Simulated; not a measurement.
# MnFeSi4: one candidate of a structure search, part 2 of 2

Aim: relax a trial structure of MnFeSi4 and see where it ends.

DFT PBE, scalar-relativistic, plane waves, PAW. Earlier steps stand in the parts before.

## Step 4: Final relaxation

The end of the coarse run is made exact in the group found at a tolerance of 0.06 Å and reduced to its primitive cell.

input.yaml

```yaml
crystal:
  lattice:
    - [4.0477244934, 0.0, 0.0]
    - [-2.0238622467, 3.5054322388, 0.0]
    - [0.0, 0.0, 9.0425538565]
  atoms:
    - { symbol: Mn, position: [0.0, 0.0, 0.0], spin: 3.67 }
    - { symbol: Fe, position: [0.0, 0.0, 0.5], spin: -0.46 }
    - { symbol: Si, position: [0.3333333333, 0.6666666667, 0.5] }
    - { symbol: Si, position: [0.6666666667, 0.3333333333, 0.5] }
    - { symbol: Si, position: [0.0, 0.0, 0.252442746] }
    - { symbol: Si, position: [0.0, 0.0, 0.747557254] }
basis:
  ecutwfc: 420
kpoints:
  mp_grid: { grid: [12, 12, 4] }
hamiltonian:
  xc: pbe
scf:
  occupations: { method: gaussian, width: 0.1 }
output:
  forces: true
  stress: true
  eigenvalues: true
  populations: true
magnetization:
  spin_polarized: true
relax:
  adjacent_minimum: "off"
  f_tol: 0.01
  max_steps: 80
  cell: { stress_tol: 0.05 }
```

Started as:

```console
$ dft run input.yaml --threads 1 --pin off --max-ram 2560MiB --backend cpu --events-out ev --progress --plain --runs-dir out
```

The log of the run:

```text
Warning: RAYON_NUM_THREADS=1 ignored (pool sized by the plan → 1); use --threads N
Engine: dft, x86_64-unknown-linux-gnu
Pseudopotentials: kind: paw
Pseudopotential: Mn, paw, valence charge 15, recommended cutoff 420 eV (normal), Mn.paw
Pseudopotential: Fe, paw, valence charge 16, recommended cutoff 420 eV (normal), Fe.paw
Pseudopotential: Si, paw, valence charge 4, recommended cutoff 420 eV (normal), Si.paw
Functional definition: PBE
  parameter kappa = 0.804
  parameter beta = 0.06672455060314922
  exchange = pbe_x(kappa = kappa, mu = beta*pi^2/3)
  correlation = pbe_c(beta = beta)
Crystal: 6 atoms, lattice volume = 128.305 Å³
Basis set: ecut = 420 eV, 2503 PW (Γ), exchange–correlation on 60×60×128 points (8 copies of the dense FFT grid, shifted against one another)
Bands: 32, of which v1, the nominal top of the filled ones, is band 24 counted from 1 (23 counted from 0)
Symmetry: 24 space group operations
Space group: P6/mmm (ITA 191), of the structure as read, at distance tolerance 5.0e-5 Å
Magnetic group: BNS 191.233 (UNI 1463), of the structure as read, at distance tolerance 5.0e-5 Å
k-points: 57 of 576
Non-local potential: Mn, projectors of the file, l = 0: 3, l = 1: 2, l = 2: 3, l = 3: 1
Non-local potential: Fe, projectors of the file, l = 0: 3, l = 1: 2, l = 2: 3, l = 3: 1
Non-local potential: Si, projectors of the file, l = 0: 2, l = 1: 2, l = 2: 2
PAW form: soft (Blöchl's): semilocal exchange-correlation on the pseudo side does not see the compensation charge
PAW one-centre angular grid: Mn, 590 points (default); XC on 64 Gauss nodes
PAW one-centre angular grid: Fe, 590 points (default); XC on 64 Gauss nodes
PAW one-centre angular grid: Si, 110 points (default); XC on 64 Gauss nodes
Initial density: superposition of atomic densities (chi_scale 0.1, normalization cell)
Starting moments: Σ|m| = 4.13 μB on 2 of 6 sites
Initial wavefunctions: pseudopotential atomic-orbital guess
Functional: x = pbe(κ = 0.804, μ = 0.2195149727645171), c = pbe(β = 0.06672455060314922)
SCF iter   1: F=—  HF=-10916.817513 eV  |F-HF|=—  |Δ(HF+E_count)|=         —  Δρ=3.15e-2 (↑3.15e-2 ↓2.85e-2)  dr2=4.79e0  dr2_m=2.79e-1  M=3.178 μB ∫|m|=4.761 μB  β_m=0.30  ethr=3.10e-3  ⟨swp⟩=7.1  Hψ=17410  notcnv=0
Mixer restart at iter 1: flushing history
preconditioner: auto → Kerker (q_TF=auto, 2.308 Å⁻¹)  [metal: Δε(μ)=0.011 eV  Ē_g=6.075 eV  σ=0.100 eV  W_gap=0.06  n_scr=36 (ndim 8)  ℏωp=18.3 eV  f_vac=0.000  D(μ)=4.62/eV (n_scr^D=36)]
spin=Collinear: Kerker preconditioning applied to the charge; magnetization (m = ρ↑ − ρ↓) channel mixes plain (no charge-response kernel on spin).
SCF iter   2: F=—  HF=-10916.793478 eV  |F-HF|=—  |Δ(HF+E_count)|=   2.40e-2  Δρ=2.14e-2 (↑2.14e-2 ↓2.06e-2)  dr2=4.63e0  dr2_m=1.36e-1  M=3.220 μB ∫|m|=4.800 μB  β_m=0.56  ethr=3.10e-3  ⟨swp⟩=2.0  Hψ=5243  notcnv=0  defer=191
SCF iter   3: F=—  HF=-10918.140258 eV  |F-HF|=—  |Δ(HF+E_count)|=    1.35e0  Δρ=1.43e-2 (↑1.43e-2 ↓1.29e-2)  dr2=2.88e0  dr2_m=3.24e-2  M=3.194 μB ∫|m|=4.856 μB  β_m=0.78  ethr=3.10e-3  ⟨swp⟩=2.7  Hψ=5897  notcnv=0  defer=202
SCF iter   4: F=—  HF=-10918.211579 eV  |F-HF|=—  |Δ(HF+E_count)|=   7.13e-2  Δρ=6.20e-3 (↑6.20e-3 ↓2.96e-3)  dr2=2.62e-1  dr2_m=1.05e-2  M=3.207 μB ∫|m|=4.883 μB  β_m=0.78  ethr=3.10e-3  ⟨swp⟩=3.0  Hψ=7616  notcnv=0  defer=184
SCF iter   5: F=—  HF=-10918.223252 eV  |F-HF|=—  |Δ(HF+E_count)|=         —  Δρ=9.27e-3 (↑7.89e-3 ↓9.27e-3)  dr2=3.14e-1  dr2_m=1.17e-2  M=3.081 μB ∫|m|=4.828 μB  β_m=0.78  ethr=5.58e-4  ⟨swp⟩=2.3  Hψ=6007  notcnv=0  defer=190
SCF iter   6: F=—  HF=-10918.296721 eV  |F-HF|=—  |Δ(HF+E_count)|=   7.35e-2  Δρ=3.01e-3 (↑1.78e-3 ↓3.01e-3)  dr2=3.54e-2  dr2_m=1.19e-3  M=3.049 μB ∫|m|=4.832 μB  β_m=0.84  ethr=5.58e-4  ⟨swp⟩=2.1  Hψ=5678  notcnv=0  defer=190
SCF iter   7: F=—  HF=-10918.302332 eV  |F-HF|=—  |Δ(HF+E_count)|=   5.61e-3  Δρ=3.12e-3 (↑3.12e-3 ↓1.16e-3)  dr2=1.46e-2  dr2_m=2.53e-3  M=3.015 μB ∫|m|=4.840 μB  β_m=0.82  ethr=7.53e-5  ⟨swp⟩=2.0  Hψ=7389  notcnv=0  defer=182
SCF iter   8: F=—  HF=-10918.300943 eV  |F-HF|=—  |Δ(HF+E_count)|=   1.39e-3  Δρ=1.25e-3 (↑9.72e-4 ↓1.25e-3)  dr2=6.49e-3  dr2_m=1.43e-4  M=2.999 μB ∫|m|=4.854 μB  β_m=0.91  ethr=3.10e-5  ⟨swp⟩=2.0  Hψ=6557  notcnv=0  defer=182
SCF iter   9: F=—  HF=-10918.301962 eV  |F-HF|=—  |Δ(HF+E_count)|=   1.02e-3  Δρ=2.80e-4 (↑2.27e-4 ↓2.80e-4)  dr2=2.35e-4  dr2_m=6.07e-5  M=2.995 μB ∫|m|=4.868 μB  β_m=0.96  ethr=1.38e-5  ⟨swp⟩=2.0  Hψ=4805  notcnv=0  defer=181
SCF iter  10: F=—  HF=-10918.302080 eV  |F-HF|=—  |Δ(HF+E_count)|=   1.18e-4  Δρ=2.03e-4 (↑1.50e-4 ↓2.03e-4)  dr2=1.32e-4  dr2_m=2.68e-5  M=2.989 μB ∫|m|=4.875 μB  β_m=0.98  ethr=5.00e-7  ⟨swp⟩=2.1  Hψ=4757  notcnv=0  defer=181
SCF iter  11: F=—  HF=-10918.302112 eV  |F-HF|=—  |Δ(HF+E_count)|=   3.22e-5  Δρ=3.65e-4 (↑3.65e-4 ↓1.77e-4)  dr2=3.01e-4  dr2_m=1.76e-5  M=2.981 μB ∫|m|=4.880 μB  β_m=0.98  ethr=2.80e-7  ⟨swp⟩=2.0  Hψ=5982  notcnv=0  defer=180
SCF iter  12: F=—  HF=-10918.302106 eV  |F-HF|=—  |Δ(HF+E_count)|=   6.01e-6  Δρ=9.25e-5 (↑8.79e-5 ↓9.25e-5)  dr2=3.89e-5  dr2_m=7.86e-8  M=2.977 μB ∫|m|=4.884 μB  β_m=0.90  ethr=2.80e-7  ⟨swp⟩=2.0  Hψ=6163  notcnv=0  defer=181
SCF iter  13: F=—  HF=-10918.302131 eV  |F-HF|=—  |Δ(HF+E_count)|=   2.50e-5  Δρ=1.91e-5 (↑1.13e-5 ↓1.91e-5)  dr2=1.25e-6  dr2_m=4.62e-8  M=2.977 μB ∫|m|=4.884 μB  β_m=0.95  ethr=8.28e-8  ⟨swp⟩=2.0  Hψ=4656  notcnv=0  defer=181
SCF iter  14: F=—  HF=-10918.302131 eV  |F-HF|=—  |Δ(HF+E_count)|=   1.50e-7  Δρ=1.11e-5 (↑1.11e-5 ↓5.59e-6)  dr2=1.87e-7  dr2_m=6.53e-8  M=2.977 μB ∫|m|=4.884 μB  β_m=0.98  ethr=2.66e-9  ⟨swp⟩=2.1  Hψ=4485  notcnv=0  defer=181
SCF iter  15: F=—  HF=-10918.302131 eV  |F-HF|=—  |Δ(HF+E_count)|=   1.96e-8  Δρ=8.08e-6 (↑8.08e-6 ↓6.46e-6)  dr2=3.43e-7  dr2_m=1.56e-9  M=2.976 μB ∫|m|=4.884 μB  β_m=0.85  ethr=3.98e-10  ⟨swp⟩=2.1  Hψ=5568  notcnv=0  defer=181
SCF iter  16: F=—  HF=-10918.302131 eV  |F-HF|=—  |Δ(HF+E_count)|=   2.35e-8  Δρ=1.27e-6 (↑1.16e-6 ↓1.27e-6)  dr2=4.80e-9  dr2_m=4.54e-10  M=2.977 μB ∫|m|=4.884 μB  β_m=0.77  ethr=3.98e-10  ⟨swp⟩=2.1  Hψ=4623  notcnv=0  defer=181
SCF iter  17: F=-10918.302131 eV  HF=-10918.302131 eV  |F-HF|=9.04e-8  |Δ(HF+E_count)|=   3.25e-9  Δρ=4.48e-6 (↑4.48e-6 ↓2.79e-6)  dr2=9.47e-8  dr2_m=1.99e-9  M=2.977 μB ∫|m|=4.884 μB  ethr=1.02e-11  ⟨swp⟩=8.1  Hψ=14722  notcnv=0
SCF 1 converged in 17 iterations: F = -10918.302131 eV  dr2 = 9.47e-8
relax step   1: F+E_penalty+E_count = -10918.30213098 eV  Δ(F+E_penalty+E_count) = +0.000e0 eV  max|allowed force component| = 4.943e-2 eV/Å  Δτ_max = 0.0000 Å  P = -0.808 GPa  Ω = 128.305 Å³  (17 SCF iters, dr2 threshold 1.00e-7 eV, accepted)
[... 18 lines left out ...]
relax step   2: F+E_penalty+E_count = -10918.30703448 eV  Δ(F+E_penalty+E_count) = -4.903e-3 eV  max|allowed force component| = 1.751e-2 eV/Å  Δτ_max = 0.0017 Å  P = -0.384 GPa  Ω = 127.504 Å³  energy of the carried Pulay correction = +1.546e-4 eV  (9 SCF iters, dr2 threshold 6.00e-7 eV, accepted)
[... 17 lines left out ...]
relax step   3: F+E_penalty+E_count = -10918.30897851 eV  Δ(F+E_penalty+E_count) = -1.944e-3 eV  max|allowed force component| = 2.445e-2 eV/Å  Δτ_max = 0.0016 Å  P = +0.006 GPa  Ω = 126.746 Å³  energy of the carried Pulay correction = +3.018e-4 eV  (11 SCF iters, dr2 threshold 6.00e-7 eV, accepted)
[... 14 lines left out ...]
relax step   4: F+E_penalty+E_count = -10918.30904660 eV  Δ(F+E_penalty+E_count) = -6.809e-5 eV  max|allowed force component| = 1.161e-2 eV/Å  Δτ_max = 0.0012 Å  P = +0.041 GPa  Ω = 126.696 Å³  energy of the carried Pulay correction = +3.116e-4 eV  (9 SCF iters, dr2 threshold 3.74e-8 eV, accepted)
[... 16 lines left out ...]
relax step   5: F+E_penalty+E_count = -10918.30909972 eV  Δ(F+E_penalty+E_count) = -5.311e-5 eV  max|allowed force component| = 1.572e-3 eV/Å  Δτ_max = 0.0021 Å  P = -0.004 GPa  Ω = 126.767 Å³  energy of the carried Pulay correction = +2.977e-4 eV  (11 SCF iters, dr2 threshold 3.30e-8 eV, accepted)
[... 18 lines left out ...]
relax step   6: F+E_penalty+E_count = -10918.30883951 eV  Δ(F+E_penalty+E_count) = +2.602e-4 eV  max|allowed force component| = 1.499e-3 eV/Å  Δτ_max = 0.0000 Å  P = -0.006 GPa  Ω = 126.767 Å³  stress off target by 1.15e-2 GPa  SCF on the basis re-selected at this cell (its energy is not comparable with the rows above)  (12 SCF iters)
basis re-selected at this cell: Δ(F+E_penalty+E_count) = +2.602e-4 eV, ΔP = -0.002 GPa vs the last step (what re-selecting the basis moved, of the pressure what is left beyond the Pulay correction that the steps carried, after the strain that the cell walked since its last selection, with what the two solves' SCF thresholds leave and, on support functions, any second-order correction that the steps lacked; it is no measure of the basis error at this ecutwfc). The dense FFT grid was sized anew with the basis: this SCF ran on 27×27×64 points, the steps before it on 30×30×64, so part of this shift can come from that change (see relax.cell in the input reference). This SCF's stress stands 1.15e-2 GPa from its target on what of the cell is left free (relax.cell.stress_tol is 5.00e-2 GPa) and its largest allowed force component is 1.50e-3 eV/Å (relax.f_tol is 1.00e-2 eV/Å): within both
SCF converged after 12 iterations
Magnetization: 3.1298 μB (25.0649 up, 21.9351 down)
Absolute magnetization: 4.7924 μB (∫|ρ↑−ρ↓|, with the PAW one-centre terms)
Spin contamination: 0.6674 ħ² per cell (⟨S²⟩ above its minimum at these occupations)
Per-site moments (μB) at R_I (Å): [(3.381016742298645, 0.9434326090367089), (-0.22096341425875773, 0.9251695004574112), (0.0035313258142716576, 0.9572819272805552), (0.0035313258142715908, 0.9572819272805554), (-0.08931890243465536, 0.9251695004574112), (-0.08931890243465641, 0.9251695004574114)]
Free energy (F): -10918.308840 eV
Harris-Foulkes:  -10918.308840 eV  (|F-HF|=3.64e-12)
Internal energy: -10918.284280 eV  (E = F + TS)
E sigma→0 (E₀):  -10918.296560 eV
Entropy (-TS):   -0.024560 eV (-4.093 meV/atom)
Fermi energy:    7.013686 eV
--- Per-component energies (eV) ---
  E_band       = -744.205947
  E_kinetic    = 820.902035
  E_local      = -7291.749551  (includes V_loc(G=0)·N_el)
  E_nonlocal   = 563.131946
  E_hartree    = 3127.936690
  E_xc         = -451.156629
  E_vxc        = -482.491711  (∫ρ·V_xc dr)
  E_paw        = -4718.144635  (= ΣΔE_a)
  E_vpaw       = -609.873085  (= ΣTr[D̂ρ^β])
  E_aug_tail   = 0.000936  (compensation charges beyond the density's cutoff)
  E_ewald      = -2969.205074
  E_smearing   = -0.024560  (= −TS)
  E_closure    = 0.000000  (closes the sum)
  Σ components = -10918.308840   (vs F -10918.308840, Δ=0.00e0)
--- Forces (eV/Å), atoms counted from 1 ---
  atom   1  Mn     0.00000000     0.00000000     0.00000000
  atom   2  Fe    -0.00000000    -0.00000000     0.00000000
  atom   3  Si     0.00000000    -0.00000000    -0.00000000
  atom   4  Si     0.00000000     0.00000000     0.00000000
  atom   5  Si     0.00000000     0.00000000     0.00149940
  atom   6  Si     0.00000000    -0.00000000    -0.00149940
  max |Σ_I F_I| component: 5.55e-17 eV/Å
--- Stress (GPa, compression-positive) ---
       -0.003090       0.000000       0.000000
        0.000000      -0.003090       0.000000
        0.000000       0.000000      -0.011490
  P = ⅓ Tr σ = -0.0059 GPa (-0.059 kbar)
--- Band table (eV; the first three rows and the last of 114) ---
  k-point 0 ↑: bands = ["-80.3009", "-74.0106", "-46.4642", "-46.4642", "-46.3258", "-42.9383", "-42.9383", "-42.4453", "-6.2656", "-1.4509", "-0.7442", "1.4890", "1.4890", "2.9146", "3.7361", "4.2965", "4.5658", "4.5658", "4.5661", "4.5661", "4.9045", "4.9045", "6.0404", "6.0404", "6.1928", "7.5369", "8.5823", "8.5823", "9.0719", "10.0819", "10.0819", "10.0842"]
[... 3 lines left out ...]
--- Relaxed structure (5 steps of the walk, 5 accepted, 1 SCFs on fresh bases) ---
  F+E_penalty+E_count = -10918.30883951 eV   max|allowed force component| = 1.499e-3 eV/Å   (the final SCF, on the basis selected at the relaxed cell)
  cell:  # Å, volume = 126.7671 Å³
    - [4.019541661133036, -4.508066912784653e-34, -2.060830588701556e-34]
    - [-2.009770830566518, 3.48102519011111, -3.2727355817201203e-19]
    - [-4.603863631987536e-34, -8.442293486151694e-19, 9.05988901572907]
  atoms:
    - { symbol: Mn, position: [-2.413218678084783e-34, -2.8472182662391035e-34, -1.1591269220898192e-69] }
    - { symbol: Fe, position: [-6.018531076210112e-35, 2.407412430484045e-35, 0.49999999999999994] }
    - { symbol: Si, position: [0.33333333333333326, 0.6666666666666666, 0.49999999999999994] }
    - { symbol: Si, position: [0.6666666666666667, 0.33333333333333326, 0.49999999999999994] }
    - { symbol: Si, position: [1.6052159609708194e-23, 3.210431921962102e-23, 0.2524434185970498] }
    - { symbol: Si, position: [-1.6052159609696157e-23, -3.210431921944046e-23, 0.7475565814029501] }
--- Löwdin populations: 6 sites ---
  site symbol       q [e]    m [muB]
     0     Mn     14.3417     3.9649
     1     Fe     15.8357    -0.2220
     2     Si      3.8196     0.0087
     3     Si      3.8196     0.0087
     4     Si      4.3205    -0.3213
     5     Si      4.3205    -0.3213
  spilling = 0.011541 (of n_electrons = 47.000000)
```

Run time: 1.9 min. Hardware: 1 thread of Intel Xeon 6975P-C (Granite Rapids), shared host; peak memory 0.74 GiB.

Step by step:

```csv
step,energy from step 1 (eV/cell),largest force component (eV/Å),pressure (GPa),volume (Å³)
1,0.0000,0.0494,-0.81,128.30
2,-0.0049,0.0175,-0.38,127.50
3,-0.0068,0.0244,0.01,126.75
4,-0.0069,0.0116,0.04,126.70
5,-0.0070,0.0016,0.00,126.77
6,-0.0067,0.0015,-0.01,126.77
```

Step 1 is the start. Step 6 repeats the geometry before it on a plane-wave basis chosen anew for that cell, so its energy need not be comparable with the rows above.

|  | before | after | change |
| --- | --- | --- | --- |
| a (Å) | 4.048 | 4.020 | -0.7 % |
| b (Å) | 4.048 | 4.020 | -0.7 % |
| c (Å) | 9.043 | 9.060 | +0.2 % |
| volume (Å³/atom) | 21.38 | 21.13 | -1.2 % |
| shortest distance (Å) | 2.239 | 2.243 | +0.2 % |
| space group (0.01 Å) | P6/mmm | P6/mmm | same |

Forces and stress were held to the start's 24 operations: a distortion of lower symmetry was not tested.

Per atom:

```csv
atom,moment in the atom's sphere (μB),Löwdin electrons
Mn1,3.38,14.34
Fe2,-0.22,15.84
Si3,0.00,3.82
Si4,0.00,3.82
Si5,-0.09,4.32
Si6,-0.09,4.32
```

The Löwdin counts miss 0.54 of the 47 electrons, which the atomic orbitals do not span, so they are no charges.

## Step 5: Summary of results

This closing draws on all 2 parts. Changes of volume or cell count from the first structure of part 1.

| quantity | value |
| --- | --- |
| symmetry at the end (tolerance 0.05 Å) | space group P6/mmm (No. 191) |
| conventional cell | a = 4.020 Å, b = 4.020 Å, c = 9.060 Å, α = 90.00°, β = 90.00°, γ = 120.00° |
| volume | 21.13 Å³/atom |
| energy over the elements | +0.71 eV/atom |
| gap on the mesh | none (metal) |
| total moment | 3.13 μB/cell |

**Reading.** The space group P6/mmm (No. 191) is kept, and the volume per atom grows by 50.4 % from the first guess. With a positive formation energy it can't be a ground state. No finished test with a distortion of lower symmetry is shown, so the end may be a saddle point. Where forces pass 15 eV/Å atoms stand far too close, the PAW spheres overlap strongly and those numbers are rough. Other magnetic orders were not searched.
